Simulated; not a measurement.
# C61N2 (NVN centre in diamond, charge 0, 64-site cell): the cost of one run

Method: DFT r2SCAN, scalar-relativistic, plane waves, PAW, and further levels as typed in the inputs.

3 further runs of the same task are left out: 2 for a known fault of the program, 1 that didn't finish.

**1. The system as given**

The structure is orthorhombic, space group Cmm2 (No. 35). Conventional cell: a = 10.097 Å, b = 10.097 Å, c = 7.140 Å, α = 90.00°, β = 90.00°, γ = 90.00°. Around N (site symmetry m) lie 3 C at 1.47 Å. Around C (site symmetry m) lie 3 C at 1.48 to 1.52 Å. C (site symmetry m) is surrounded by 1 N at 1.47 Å and 3 C at 1.54 to 1.56 Å. C (site symmetry m) has 4 C at 1.52 to 1.60 Å as nearest neighbours. C (site symmetry 1) is surrounded by 4 C at 1.48 to 1.56 Å. C (site symmetry 1) is surrounded by 1 N at 1.47 Å and 3 C at 1.54 to 1.56 Å. C (site symmetry m) has 4 C at 1.54 to 1.55 Å as nearest neighbours. C (site symmetry 1) has 4 C at 1.54 to 1.56 Å as nearest neighbours. Only part of the 25 independent sites is listed.

Structure file:

```cif
data_structure
_symmetry_space_group_name_H-M 'Cmm2'
_symmetry_Int_Tables_number 35
_cell_length_a 10.0975
_cell_length_b 10.0975
_cell_length_c 7.1400
_cell_angle_alpha 90.000
_cell_angle_beta 90.000
_cell_angle_gamma 90.000
_cell_volume 727.99
loop_
_atom_site_label
_atom_site_type_symbol
_atom_site_symmetry_multiplicity
_atom_site_Wyckoff_symbol
_atom_site_fract_x
_atom_site_fract_y
_atom_site_fract_z
_atom_site_occupancy
N1 N 4 e 0.00000 0.63718 0.63665 1
C1 C 4 d 0.12936 0.50000 0.36069 1
C2 C 4 e 0.00000 0.25002 0.50588 1
C3 C 4 d 0.75722 0.50000 0.50019 1
C4 C 8 f 0.12390 0.37587 0.25008 1
C5 C 8 f 0.12155 0.37206 0.75002 1
C6 C 4 e 0.00000 0.62564 0.12373 1
C7 C 8 f 0.75313 0.37483 0.62379 1
C8 C 8 f 0.87545 0.25121 0.37709 1
C9 C 4 d 0.12215 0.50000 0.87226 1
C10 C 2 b 0.00000 0.50000 0.99965 1
C11 C 4 c 0.75000 0.25000 0.49987 1
C12 C 8 f 0.74982 0.37425 0.12358 1
C13 C 4 e 0.00000 0.12327 0.62474 1
C14 C 4 d 0.62580 0.50000 0.37420 1
C15 C 8 f 0.87436 0.24864 0.87603 1
C16 C 4 e 0.00000 0.24902 0.00050 1
C17 C 4 d 0.75087 0.50000 0.99866 1
C18 C 8 f 0.87496 0.12529 0.25084 1
C19 C 8 f 0.37357 0.62414 0.74976 1
C20 C 4 e 0.00000 0.12472 0.12540 1
C21 C 4 d 0.62588 0.50000 0.87428 1
C22 C 4 c 0.75000 0.25000 0.00051 1
C23 C 2 a 0.00000 0.00000 0.50048 1
C24 C 2 a 0.00000 0.00000 0.00003 1
```

**2. R2scan at the ground geometry**

It takes the final geometry of an earlier run.

The input, input.yaml:

```yaml
crystal:
  lattice:
    - [7.14, 0.0, 0.0]
    - [0.0, 7.14, 0.0]
    - [0.0, 0.0, 7.14]
  atoms:
    - { symbol: "N", position: [0.6366479083, 0.6371790431, 0.6371790431] }
    - { symbol: "N", position: [0.6366479083, 0.3628209569, 0.3628209569] }
    - { symbol: C, position: [0.3606871214, 0.6293556964, 0.3706443036], spin: 0.25 }
    - { symbol: C, position: [0.3606871214, 0.3706443036, 0.6293556964], spin: 0.25 }
    - { symbol: C, position: [0.5058750783, 0.250023998, 0.250023998] }
    - { symbol: C, position: [0.5001854867, 0.2572162174, 0.7427837826] }
    - { symbol: C, position: [0.5001854867, 0.7427837826, 0.2572162174] }
    - { symbol: C, position: [0.5058750783, 0.749976002, 0.749976002] }
    - { symbol: C, position: [0.2500807625, 0.4997725234, 0.251971381] }
    - { symbol: C, position: [0.2500807625, 0.5002274766, 0.748028619] }
    - { symbol: C, position: [0.7500244494, 0.4936076329, 0.250509288] }
    - { symbol: C, position: [0.7500244494, 0.5063923671, 0.749490712] }
    - { symbol: C, position: [0.2500807625, 0.251971381, 0.4997725234] }
    - { symbol: C, position: [0.2500807625, 0.748028619, 0.5002274766] }
    - { symbol: C, position: [0.7500244494, 0.250509288, 0.4936076329] }
    - { symbol: C, position: [0.7500244494, 0.749490712, 0.5063923671] }
    - { symbol: C, position: [0.1237250598, 0.625638012, 0.625638012] }
    - { symbol: C, position: [0.6237947713, 0.1279596182, 0.6216956349] }
    - { symbol: C, position: [0.6237947713, 0.6216956349, 0.1279596182] }
    - { symbol: C, position: [0.1237250598, 0.374361988, 0.374361988] }
    - { symbol: C, position: [0.6237947713, 0.3783043651, 0.8720403818] }
    - { symbol: C, position: [0.6237947713, 0.8720403818, 0.3783043651] }
    - { symbol: C, position: [0.3770876348, 0.126665223, 0.3757629947] }
    - { symbol: C, position: [0.3770876348, 0.6242370053, 0.873334777] }
    - { symbol: C, position: [0.8722571863, 0.6221466291, 0.3778533709] }
    - { symbol: C, position: [0.3770876348, 0.3757629947, 0.126665223] }
    - { symbol: C, position: [0.3770876348, 0.873334777, 0.6242370053] }
    - { symbol: C, position: [0.8722571863, 0.3778533709, 0.6221466291] }
    - { symbol: C, position: [-0.0003537834, 0.5, 0.5] }
    - { symbol: C, position: [0.499866212, 0.0, 0.5] }
    - { symbol: C, position: [0.499866212, 0.5, 0.0] }
    - { symbol: C, position: [0.1235765734, 0.1240754344, 0.6244321124] }
    - { symbol: C, position: [0.1235765734, 0.6244321124, 0.1240754344] }
    - { symbol: C, position: [0.6247439469, 0.123273727, 0.123273727] }
    - { symbol: C, position: [0.1235765734, 0.3755678876, 0.8759245656] }
    - { symbol: C, position: [0.1235765734, 0.8759245656, 0.3755678876] }
    - { symbol: C, position: [0.6247439469, 0.876726273, 0.876726273] }
    - { symbol: C, position: [0.3741963287, 0.1257981785, 0.8742018215] }
    - { symbol: C, position: [0.8760252868, 0.122999194, 0.3742711688] }
    - { symbol: C, position: [0.8760252868, 0.6257288312, 0.877000806] }
    - { symbol: C, position: [0.3741963287, 0.8742018215, 0.1257981785] }
    - { symbol: C, position: [0.8760252868, 0.3742711688, 0.122999194] }
    - { symbol: C, position: [0.8760252868, 0.877000806, 0.6257288312] }
    - { symbol: C, position: [0.0005021567, 0.2490177001, 0.2490177001] }
    - { symbol: C, position: [-0.0013366013, 0.2508689854, 0.7491310146] }
    - { symbol: C, position: [-0.0013366013, 0.7491310146, 0.2508689854] }
    - { symbol: C, position: [0.0005021567, 0.7509822999, 0.7509822999] }
    - { symbol: C, position: [0.2508380116, 0.0002470251, 0.2503353801] }
    - { symbol: C, position: [0.2508380116, -0.0002470251, 0.7496646199] }
    - { symbol: C, position: [0.7497636837, -0.0022888648, 0.2505689079] }
    - { symbol: C, position: [0.7497636837, 0.0022888648, 0.7494310921] }
    - { symbol: C, position: [0.2508380116, 0.2503353801, 0.0002470251] }
    - { symbol: C, position: [0.2508380116, 0.7496646199, -0.0002470251] }
    - { symbol: C, position: [0.7497636837, 0.2505689079, -0.0022888648] }
    - { symbol: C, position: [0.7497636837, 0.7494310921, 0.0022888648] }
    - { symbol: C, position: [0.1254024476, 0.1247223023, 0.1247223023] }
    - { symbol: C, position: [0.1254024476, 0.8752776977, 0.8752776977] }
    - { symbol: C, position: [0.8742826697, 0.125876473, 0.874123527] }
    - { symbol: C, position: [0.8742826697, 0.874123527, 0.125876473] }
    - { symbol: C, position: [0.0005067697, 0.0, 0.5] }
    - { symbol: C, position: [0.0005067697, 0.5, 0.0] }
    - { symbol: C, position: [0.5004783474, 0.0, 0.0] }
    - { symbol: C, position: [2.7201e-05, 0.0, 0.0] }
magnetization:
  spin_polarized: true
scf:
  occupations: { method: explicit, values: { up: [[1, 0]], down: [[1, 0]] } }
  n_extra_bands: 6
output:
  forces: true
  stress: false
  eigenvalues: true
kpoints:
  mp_grid: { grid: [1, 1, 1] }
hamiltonian:
  xc: r2scan
```

Command:

```bash
> dft run input.yaml --threads 4 --pin off --max-ram 8192MiB --backend cpu --events-out ev --progress --plain --runs-dir out
```

Q: Estimate wall time and peak memory on 4 threads of Intel Xeon Platinum 8488C (Sapphire Rapids), shared host.

About 15 s, with a peak of 1.2 GiB.
